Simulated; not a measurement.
**Li2CdGe: one candidate structure**

Aim: relax Li2CdGe from this start, LiRhO2 type (R-3m, No. 166), and see where it ends.


Computed with an electronic-structure code (DFT PBE, scalar-relativistic, plane waves, PAW, unless a step's input says otherwise).

## 1. The system as given

Symmetry: R-3m, No. 166, trigonal system. Conventional cell: a = 3.668 Å, b = 3.668 Å, c = 17.366 Å, α = 90.00°, β = 90.00°, γ = 120.00°. Li (site symmetry 3m) is surrounded by 3 Cd at 2.56 Å and 3 Ge at 2.56 Å. Cd (site symmetry -3m) is surrounded by 6 Li at 2.56 Å. Around Ge (site symmetry -3m) lie 6 Li at 2.56 Å.

As a file:

```
Li Cd Ge
1.0
     1.83376    1.05872    5.78869
    -1.83376    1.05872    5.78869
     0.00000   -2.11744    5.78869
Li Cd Ge
2 1 1
Direct
  0.25000 0.25000 0.25000
  0.75000 0.75000 0.75000
  0.50000 0.50000 0.50000
  0.00000 0.00000 0.00000
```

## 2. Quick check of gap, pressure and forces

input.yaml reads:

```yaml
crystal:
  lattice:
    - [1.8337581932, 1.0587207864, 5.7886861293]
    - [-1.8337581932, 1.0587207864, 5.7886861293]
    - [0.0, -2.1174415729, 5.7886861293]
  atoms:
    - { symbol: Li, position: [0.25, 0.25, 0.25] }
    - { symbol: Li, position: [0.75, 0.75, 0.75] }
    - { symbol: Cd, position: [0.5, 0.5, 0.5] }
    - { symbol: Ge, position: [0.0, 0.0, 0.0] }
basis:
  ecutwfc: 420
kpoints:
  mp_grid: { grid: [6, 6, 6] }
hamiltonian:
  xc: pbe
scf:
  occupations: { method: gaussian, width: 0.1 }
  lower_state_search: "off"
output:
  forces: true
  stress: true
  eigenvalues: true
```

On the command line:

```
$ dft run input.yaml --threads 1 --pin off --max-ram 2560MiB --backend cpu --events-out ev --progress --plain --runs-dir out
```

What it wrote, cut to the lines that bear on the results:

```text
[...]
SCF converged after 7 iterations
Free energy (F): -12958.288428 eV
[...]
E sigma→0 (E₀):  -12958.283754 eV
Entropy (-TS):   -0.009347 eV (-2.337 meV/atom)
Fermi energy:    8.769514 eV
[...]
--- Forces (eV/Å), atoms counted from 1 ---
  atom   1  Li     0.00000000    -0.00000000     0.37041586
  atom   2  Li    -0.00000000     0.00000000    -0.37041586
  atom   3  Cd     0.00000000     0.00000000    -0.00000000
  atom   4  Ge    -0.00000000    -0.00000000    -0.00000000
[...]
--- Stress (GPa, compression-positive) ---
        5.699225      -0.000000       0.000000
       -0.000000       5.699225      -0.000000
        0.000000      -0.000000       6.899816
  P = ⅓ Tr σ = 6.0994 GPa (60.994 kbar)
--- Band table (eV; the first three rows and the last of 32) ---
  k-point 0: bands = ["-94.4284", "-55.4830", "-55.4830", "-55.4633", "-37.5773", "-37.5734", "-15.8001", "-15.8001", "-15.7728", "-15.7728", "-15.7641", "-1.0183", "-0.4635", "-0.4635", "-0.3851", "-0.2481", "-0.2481", "3.6803", "5.7524", "11.4427", "11.4427", "14.4540", "15.3557", "15.3557"]
[...]
```

Wall time 1.4 s (1 thread of Intel Xeon 6975P-C (Granite Rapids), shared host); peak memory 0.39 GiB.

The probe gives pressure 6.1 GPa, largest force 0.37 eV/Å, gap on this mesh none (metal). Stress or forces are large, so a loose relaxation on a coarse mesh comes first.

[end of part 1 of 3]
